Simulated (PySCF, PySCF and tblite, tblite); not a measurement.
# C6H8F6: conformers and averaged spectra, part 2 of 4

PySCF and tblite. Atoms count from 0.

## 5. GFN2-xTB relaxation, conformer 7

The job: settings as JSON, then the geometry in Å.

```
{"job": {"xc": "GFN2-xTB", "basis": "xTB", "kind": "relax"}, "charge": 0, "multiplicity": 1}
F      3.036000     1.718300    -1.063600
C      2.680600     0.620800    -0.375400
F      3.094500    -0.462700    -1.074200
F      3.376200     0.637800     0.784800
C      1.190500     0.580300    -0.108900
C      0.770200    -0.665700     0.660400
C     -0.705500    -0.685600     1.054300
C     -1.670700    -0.778200    -0.120100
C     -2.401200     0.513300    -0.399400
F     -3.246400     0.374700    -1.447600
F     -3.147000     0.896700     0.661500
F     -1.551400     1.512500    -0.689100
H      0.895400     1.482900     0.447700
H      0.682300     0.608400    -1.085600
H      1.367200    -0.719600     1.584600
H      1.007900    -1.561100     0.089700
H     -0.935800     0.179600     1.694100
H     -0.856600    -1.581400     1.687100
H     -1.163200    -1.118800    -1.024400
H     -2.428100    -1.541600     0.112100
```

What it wrote:

```text
step      E/eV     max force
  0   -1234.32108    0.836
  1   -1234.36291    0.314
  2   -1234.37785    0.228
  3   -1234.38425    0.191
  4   -1234.38613    0.140
  5   -1234.38780    0.086
  6   -1234.38910    0.073
  7   -1234.38986    0.062
  8   -1234.39023    0.043
  9   -1234.39046    0.037
 10   -1234.39046    0.037
 11   -1234.39055    0.027
 12   -1234.39068    0.025
 13   -1234.39076    0.022
 14   -1234.39086    0.022
 15   -1234.39095    0.025
 16   -1234.39106    0.027
 17   -1234.39118    0.027
 18   -1234.39134    0.033
 19   -1234.39152    0.033
 20   -1234.39170    0.026
 21   -1234.39182    0.020
 22   -1234.39188    0.016
 23   -1234.39194    0.018
 24   -1234.39201    0.023
 25   -1234.39209    0.026
 26   -1234.39217    0.024
 27   -1234.39224    0.022
 28   -1234.39232    0.022
 29   -1234.39241    0.021
 30   -1234.39251    0.021
 31   -1234.39261    0.023
 32   -1234.39272    0.026
 33   -1234.39285    0.033
 34   -1234.39301    0.031
 35   -1234.39314    0.023
 36   -1234.39322    0.022
 37   -1234.39327    0.019
 38   -1234.39332    0.016
 39   -1234.39336    0.012
 40   -1234.39339    0.015
 41   -1234.39342    0.015
 42   -1234.39345    0.012
 43   -1234.39348    0.011
 44   -1234.39350    0.010
 45   -1234.39352    0.012
 46   -1234.39354    0.010
 47   -1234.39356    0.007
 48   -1234.39357    0.005
 49   -1234.39357    0.005
 50   -1234.39358    0.005
 51   -1234.39359    0.007
 52   -1234.39360    0.008
 53   -1234.39361    0.009
 54   -1234.39363    0.010
 55   -1234.39365    0.013
 56   -1234.39367    0.014
 57   -1234.39371    0.015
 58   -1234.39374    0.015
 59   -1234.39378    0.015
 60   -1234.39381    0.015
 61   -1234.39384    0.014
 62   -1234.39387    0.011
 63   -1234.39389    0.009
 64   -1234.39391    0.010
 65   -1234.39393    0.011
 66   -1234.39395    0.011
 67   -1234.39397    0.010
 68   -1234.39399    0.011
 69   -1234.39401    0.010
 70   -1234.39403    0.011
 71   -1234.39405    0.009
 72   -1234.39407    0.011
 73   -1234.39409    0.013
 74   -1234.39411    0.012
 75   -1234.39415    0.013
 76   -1234.39418    0.012
 77   -1234.39421    0.010
 78   -1234.39423    0.010
 79   -1234.39425    0.011
 80   -1234.39428    0.013
 81   -1234.39430    0.010
 82   -1234.39431    0.006
 83   -1234.39432    0.004
 84   -1234.39432    0.004
```

Relaxing gained 0.073 eV and moved the atoms by 0.08 Å on average (rms).

**GFN2-xTB relaxation, conformer 8**

The job: settings as JSON, then the geometry in Å.

```
{"job": {"xc": "GFN2-xTB", "basis": "xTB", "kind": "relax"}, "charge": 0, "multiplicity": 1}
F      3.215000     0.497000     1.426900
C      2.369000     0.446700     0.355200
F      1.787700     1.644600     0.256600
F      3.125300     0.249900    -0.745400
C      1.356400    -0.667000     0.557000
C      0.443200    -0.895300    -0.663700
C     -0.435400     0.286700    -1.085200
C     -1.356400     0.861900    -0.001300
C     -2.376600    -0.130600     0.530400
F     -3.232700     0.487200     1.387900
F     -3.121000    -0.665600    -0.467200
F     -1.794100    -1.138700     1.205700
H      1.892700    -1.596900     0.760900
H      0.760500    -0.461500     1.439100
H     -0.188700    -1.758000    -0.458400
H      1.068700    -1.174300    -1.507500
H     -1.045400    -0.033900    -1.932100
H      0.197600     1.086900    -1.461700
H     -0.774900     1.261400     0.832600
H     -1.896000     1.710200    -0.432900
```

What it wrote:

```text
step      E/eV     max force
  0   -1234.35999    0.798
  1   -1234.40054    0.357
  2   -1234.42307    0.295
  3   -1234.42635    0.143
  4   -1234.42782    0.058
  5   -1234.42834    0.058
  6   -1234.42901    0.051
  7   -1234.42944    0.049
  8   -1234.42998    0.048
  9   -1234.43050    0.052
 10   -1234.43093    0.042
 11   -1234.43123    0.037
 12   -1234.43123    0.037
 13   -1234.43139    0.033
 14   -1234.43199    0.030
 15   -1234.43213    0.030
 16   -1234.43246    0.029
 17   -1234.43264    0.031
 18   -1234.43289    0.035
 19   -1234.43316    0.046
 20   -1234.43357    0.052
 21   -1234.43411    0.055
 22   -1234.43478    0.061
 23   -1234.43538    0.052
 24   -1234.43581    0.041
 25   -1234.43606    0.043
 26   -1234.43627    0.037
 27   -1234.43648    0.035
 28   -1234.43667    0.030
 29   -1234.43685    0.032
 30   -1234.43701    0.029
 31   -1234.43717    0.031
 32   -1234.43736    0.034
 33   -1234.43764    0.035
 34   -1234.43802    0.038
 35   -1234.43844    0.050
 36   -1234.43883    0.057
 37   -1234.43916    0.053
 38   -1234.43954    0.042
 39   -1234.44000    0.051
 40   -1234.44045    0.054
 41   -1234.44084    0.049
 42   -1234.44117    0.042
 43   -1234.44153    0.038
 44   -1234.44188    0.071
 45   -1234.44222    0.042
 46   -1234.44247    0.030
 47   -1234.44256    0.023
 48   -1234.44263    0.016
 49   -1234.44268    0.017
 50   -1234.44275    0.019
 51   -1234.44284    0.025
 52   -1234.44292    0.021
 53   -1234.44298    0.018
 54   -1234.44301    0.016
 55   -1234.44303    0.014
 56   -1234.44305    0.010
 57   -1234.44307    0.009
 58   -1234.44308    0.006
 59   -1234.44308    0.006
 60   -1234.44309    0.004
 61   -1234.44309    0.002
```

Relaxing gained 0.083 eV and moved the atoms by 0.13 Å on average (rms).

## 6. GFN2-xTB relaxation, conformer 9

The job: settings as JSON, then the geometry in Å.

```
{"job": {"xc": "GFN2-xTB", "basis": "xTB", "kind": "relax"}, "charge": 0, "multiplicity": 1}
F      2.930000     0.565900     2.195900
C      2.521500     0.468200     0.899700
F      2.487700     1.704000     0.392600
F      3.475200    -0.221900     0.236300
C      1.180200    -0.228800     0.826000
C      0.703800    -0.362900    -0.634500
C     -0.650900    -1.055000    -0.759000
C     -1.839500    -0.114200    -0.953300
C     -2.118000     0.814900     0.197900
F     -1.140400     1.724500     0.351400
F     -3.274500     1.496400    -0.012500
F     -2.252500     0.137900     1.359100
H      1.257600    -1.220900     1.281300
H      0.457800     0.331600     1.410400
H      1.446600    -0.957300    -1.169700
H      0.685800     0.617300    -1.113300
H     -0.831400    -1.710800     0.107800
H     -0.613800    -1.719500    -1.634800
H     -1.697500     0.473300    -1.864200
H     -2.732900    -0.732100    -1.120000
```

What it wrote:

```text
step      E/eV     max force
  0   -1234.31048    0.863
  1   -1234.35153    0.352
  2   -1234.37031    0.243
  3   -1234.37527    0.124
  4   -1234.37708    0.094
  5   -1234.37816    0.073
  6   -1234.37918    0.071
  7   -1234.37971    0.068
  8   -1234.38008    0.048
  9   -1234.38042    0.046
 10   -1234.38076    0.043
 11   -1234.38107    0.044
 12   -1234.38139    0.050
 13   -1234.38176    0.050
 14   -1234.38219    0.053
 15   -1234.38264    0.054
 16   -1234.38315    0.056
 17   -1234.38375    0.052
 18   -1234.38440    0.056
 19   -1234.38493    0.050
 20   -1234.38526    0.048
 21   -1234.38552    0.039
 22   -1234.38552    0.039
 23   -1234.38564    0.034
 24   -1234.38585    0.021
 25   -1234.38592    0.022
 26   -1234.38604    0.028
 27   -1234.38613    0.024
 28   -1234.38620    0.018
 29   -1234.38625    0.015
 30   -1234.38631    0.015
 31   -1234.38636    0.015
 32   -1234.38640    0.014
 33   -1234.38644    0.014
 34   -1234.38649    0.018
 35   -1234.38655    0.022
 36   -1234.38662    0.023
 37   -1234.38670    0.026
 38   -1234.38680    0.030
 39   -1234.38691    0.035
 40   -1234.38704    0.035
 41   -1234.38718    0.026
 42   -1234.38732    0.023
 43   -1234.38746    0.027
 44   -1234.38760    0.033
 45   -1234.38771    0.034
 46   -1234.38782    0.032
 47   -1234.38796    0.027
 48   -1234.38815    0.031
 49   -1234.38833    0.031
 50   -1234.38849    0.028
 51   -1234.38864    0.023
 52   -1234.38879    0.024
 53   -1234.38895    0.032
 54   -1234.38909    0.033
 55   -1234.38923    0.027
 56   -1234.38935    0.023
 57   -1234.38946    0.020
 58   -1234.38954    0.017
 59   -1234.38959    0.016
 60   -1234.38963    0.018
 61   -1234.38968    0.017
 62   -1234.38973    0.016
 63   -1234.38979    0.022
 64   -1234.38986    0.021
 65   -1234.38995    0.020
 66   -1234.39002    0.018
 67   -1234.39008    0.017
 68   -1234.39014    0.016
 69   -1234.39019    0.015
 70   -1234.39025    0.017
 71   -1234.39032    0.023
 72   -1234.39040    0.023
 73   -1234.39046    0.015
 74   -1234.39051    0.012
 75   -1234.39054    0.015
 76   -1234.39057    0.017
 77   -1234.39060    0.015
 78   -1234.39064    0.013
 79   -1234.39070    0.016
 80   -1234.39076    0.017
 81   -1234.39081    0.017
 82   -1234.39086    0.015
 83   -1234.39090    0.016
 84   -1234.39096    0.021
 85   -1234.39102    0.021
 86   -1234.39109    0.015
 87   -1234.39114    0.017
 88   -1234.39118    0.016
 89   -1234.39121    0.013
 90   -1234.39123    0.012
 91   -1234.39126    0.008
 92   -1234.39127    0.009
 93   -1234.39128    0.007
 94   -1234.39129    0.006
 95   -1234.39130    0.006
 96   -1234.39131    0.007
 97   -1234.39132    0.007
 98   -1234.39133    0.008
 99   -1234.39134    0.008
100   -1234.39136    0.011
101   -1234.39138    0.011
102   -1234.39140    0.009
103   -1234.39141    0.008
104   -1234.39143    0.007
105   -1234.39144    0.008
106   -1234.39145    0.008
107   -1234.39146    0.006
108   -1234.39146    0.004
```

The energy fell by 0.081 eV, and the atoms moved 0.19 Å (root mean square).

GFN2-xTB relaxation, conformer 10:

The job: settings as JSON, then the geometry in Å.

```
{"job": {"xc": "GFN2-xTB", "basis": "xTB", "kind": "relax"}, "charge": 0, "multiplicity": 1}
F     -1.486500     1.327000    -1.322300
C     -2.118300     0.969200    -0.188500
F     -1.601200     1.709700     0.828100
F     -3.422600     1.281900    -0.318000
C     -1.944600    -0.514700     0.106200
C     -0.509500    -0.947700     0.400400
C      0.479000    -0.767700    -0.765400
C      1.371800     0.480100    -0.656300
C      2.525700     0.317800     0.311400
F      3.276900     1.437000     0.325400
F      2.091200     0.104400     1.569500
F      3.313800    -0.714600    -0.038400
H     -2.574800    -0.776900     0.969100
H     -2.322600    -1.086700    -0.756400
H     -0.543000    -2.007000     0.654000
H     -0.156000    -0.435000     1.317300
H     -0.071000    -0.741200    -1.706400
H      1.123400    -1.661500    -0.814800
H      1.785000     0.682800    -1.646700
H      0.778200     1.353900    -0.376300
```

What it wrote:

```text
step      E/eV     max force
  0   -1234.28427    0.770
  1   -1234.33637    0.438
  2   -1234.36510    0.250
  3   -1234.36932    0.132
  4   -1234.37115    0.110
  5   -1234.37264    0.081
  6   -1234.37380    0.069
  7   -1234.37449    0.065
  8   -1234.37504    0.059
  9   -1234.37554    0.051
 10   -1234.37593    0.055
 11   -1234.37624    0.049
 12   -1234.37656    0.046
 13   -1234.37697    0.052
 14   -1234.37741    0.049
 15   -1234.37780    0.053
 16   -1234.37820    0.048
 17   -1234.37870    0.068
 18   -1234.37929    0.070
 19   -1234.37980    0.042
 20   -1234.38010    0.032
 21   -1234.38010    0.032
 22   -1234.38021    0.028
 23   -1234.38051    0.019
 24   -1234.38057    0.017
 25   -1234.38075    0.021
 26   -1234.38083    0.020
 27   -1234.38094    0.024
 28   -1234.38101    0.023
 29   -1234.38108    0.019
 30   -1234.38113    0.015
 31   -1234.38120    0.018
 32   -1234.38126    0.018
 33   -1234.38131    0.014
 34   -1234.38136    0.015
 35   -1234.38142    0.014
 36   -1234.38146    0.014
 37   -1234.38151    0.015
 38   -1234.38155    0.016
 39   -1234.38160    0.014
 40   -1234.38165    0.014
 41   -1234.38168    0.014
 42   -1234.38171    0.014
 43   -1234.38174    0.015
 44   -1234.38177    0.016
 45   -1234.38181    0.012
 46   -1234.38184    0.011
 47   -1234.38187    0.012
 48   -1234.38190    0.014
 49   -1234.38193    0.011
 50   -1234.38196    0.008
 51   -1234.38197    0.009
 52   -1234.38198    0.008
 53   -1234.38199    0.006
 54   -1234.38200    0.007
 55   -1234.38201    0.005
 56   -1234.38201    0.004
```

Gain 0.098 eV; displacement 0.06 Å root mean square.

## 7. Shieldings, conformer 1: PBE0/6-31G*

The job: settings as JSON, then the geometry in Å.

```
{"job": {"xc": "PBE0", "basis": "6-31G*", "kind": "nmr", "pop": true}, "charge": 0, "multiplicity": 1}
F      3.278458     0.556527     1.215020
C      3.156319     0.224728    -0.079246
F      3.269754     1.365896    -0.775567
F      4.230521    -0.517709    -0.386146
C      1.859850    -0.503512    -0.369185
C      0.653690     0.365678    -0.013512
C     -0.654170    -0.364231    -0.307001
C     -1.860950     0.504840     0.046881
C     -3.156500    -0.223731    -0.246755
F     -4.231904     0.518652     0.056110
F     -3.274528    -0.556581    -1.541146
F     -3.271559    -1.364454     0.450166
H      1.856340    -0.759120    -1.430177
H      1.862634    -1.425129     0.215446
H      0.695387     1.291243    -0.591109
H      0.698827     0.626761     1.045652
H     -0.695842    -1.289153     0.271540
H     -0.698853    -0.626563    -1.365869
H     -1.860322     0.759700     1.108112
H     -1.862299     1.426836    -0.537169
```

What it wrote:

```text
coarse grid: 17992 points
cycle   1  E = -831.4452822427  dE =  1.813e+00  |g| = 1.242e+00  |ddm| = 4.067e+00
cycle   2  E = -831.1994066129  dE =  2.459e-01  |g| = 1.786e+00  |ddm| = 1.721e+00
cycle   3  E = -831.7147769943  dE = -5.154e-01  |g| = 7.133e-02  |ddm| = 1.035e+00
cycle   4  E = -831.7156838930  dE = -9.069e-04  |g| = 3.726e-02  |ddm| = 9.219e-02
cycle   5  E = -831.7160204305  dE = -3.365e-04  |g| = 5.036e-03  |ddm| = 3.636e-02
cycle   6  E = -831.7160258209  dE = -5.390e-06  |g| = 1.331e-03  |ddm| = 6.158e-03
final grid: 179848 points
cycle   7  E = -831.7044552075  dE = -5.612e-05  |g| = 1.209e-02  |ddm| = 3.137e-02
cycle   8  E = -831.7044366490  dE =  1.856e-05  |g| = 1.605e-02  |ddm| = 2.200e-02
cycle   9  E = -831.7044852822  dE = -4.863e-05  |g| = 7.882e-04  |ddm| = 1.179e-02
cycle  10  E = -831.7044854033  dE = -1.211e-07  |g| = 2.728e-04  |ddm| = 8.011e-04
cycle  11  E = -831.7044854182  dE = -1.487e-08  |g| = 4.861e-05  |ddm| = 2.437e-04
cycle  12  E = -831.7044854187  dE = -4.886e-10  |g| = 1.412e-05  |ddm| = 5.587e-05
converged SCF energy = -831.7044854187

GIAO shielding tensors (ppm)
atom      isotropic    diamagn.    paramagn.     s11        s22        s33       span
  0 F      282.727     475.166    -192.439    201.175    290.555    356.450    155.275
  1 C       68.578     245.082    -176.503     65.594     67.075     73.065      7.471
  2 F      282.790     474.361    -191.571    201.279    290.675    356.415    155.137
  3 F      274.752     466.428    -191.676    192.625    276.027    355.603    162.978
  4 C      159.291     250.324     -91.033    141.044    155.294    181.534     40.490
  5 C      170.848     248.459     -77.611    157.325    169.782    185.437     28.112
  6 C      170.828     248.266     -77.438    157.270    169.767    185.447     28.176
  7 C      159.295     250.412     -91.116    141.072    155.299    181.515     40.443
  8 C       68.565     245.362    -176.796     65.576     67.063     73.056      7.480
  9 F      274.755     466.722    -191.967    192.625    276.042    355.597    162.973
 10 F      282.750     474.120    -191.370    201.221    290.584    356.446    155.226
 11 F      282.732     474.948    -192.216    201.204    290.571    356.421    155.216
 12 H       30.423      30.905      -0.481     26.020     31.254     33.996      7.976
 13 H       30.419      31.117      -0.698     26.026     31.237     33.994      7.967
 14 H       30.725      33.335      -2.610     24.895     32.727     34.553      9.659
 15 H       30.725      33.398      -2.673     24.903     32.718     34.553      9.649
 16 H       30.724      33.307      -2.582     24.896     32.725     34.551      9.655
 17 H       30.726      33.240      -2.514     24.896     32.733     34.549      9.652
 18 H       30.420      31.255      -0.835     26.025     31.237     33.998      7.974
 19 H       30.420      31.034      -0.613     26.024     31.240     33.997      7.973
```

Wall time 2.2 min (1 thread of Intel Xeon at 2.50GHz, shared host); peak memory 0.84 GiB.

This run: HOMO -9.66 eV, LUMO 2.37 eV; dipole 0.01 D.

The fields below are evaluated on a grid from the run's orbitals.

Frontier orbitals at PBE0/6-31G*, with the share of their density that lies nearest to each atom:

| orbital | energy (eV) | lies on |
| --- | --- | --- |
| HOMO | -9.66 | 4 C atoms about 12 % each; F3, F9 about 8 % each; C1, C8 about 7 % each |
| LUMO | 2.37 | 4 H atoms about 11 % each; 4 H atoms about 8 % each |

ELF in a plane through or near 8 of the atoms.

Ten even steps from '0' (0.00) to '9' (0.93):
```
0000000000000000000000000000
0000000000000000000000000000
0000000000000000000000000000
0000000000000000000000000000
0000000000000000111000000000
0000000000012200343004520000
0000000000035300465117751000
0000001210147511545228882000
0000002333252255575858494000
0002655449791585949828883000
0003888199495853979455562000
0004918585964533532332000000
0002888225351156410121000000
0001587115640034200000000000
0000254003430022100000000000
0000000001110000000000000000
0000000000000000000000000000
0000000000000000000000000000
0000000000000000000000000000
0000000000000000000000000000
```
The map spans 13.6 Å across and 7.7 Å up, centred on the molecule. Atoms in the plane (x, y in Å): C1 (-3.2, 0.2), F3 (-4.2, -0.7), C4 (-1.8, -0.6), C5 (-0.7, 0.4), C6 (0.7, -0.4), C7 (1.8, 0.6), C8 (3.2, -0.2), F9 (4.2, 0.7).

log10 of the density (e/Å³) in the same plane.

Ten even steps from '0' (-4.0) to '9' (1.8):
```
0000000000000000000000000000
0000000000000000000000000000
0000000000000000111000000000
0000001110122212232210000000
0000013332233333444323321000
0000134443345444555445543100
0000235554455544566556653100
0001345655566655676567864200
0002456766568766797667975300
0024566976678777777777764200
0024677777777778766796654200
0034797667976679656676542000
0024787656765566655565431000
0023566555654455544555320000
0013455445554445433444310000
0001233234443333322333100000
0000011122322122210111000000
0000000001110000000000000000
0000000000000000000000000000
0000000000000000000000000000
```
The map spans 13.6 Å across and 7.7 Å up, centred on the molecule. Atoms in the plane (x, y in Å): C1 (-3.2, 0.2), F3 (-4.2, -0.7), C4 (-1.8, -0.6), C5 (-0.7, 0.4), C6 (0.7, -0.4), C7 (1.8, 0.6), C8 (3.2, -0.2), F9 (4.2, 0.7).

On the surface of density 0.002 e/bohr³ the electrostatic potential runs from -0.56 V near F9 to 1.18 V near H13.

(Part 2 of 4 ends here.)
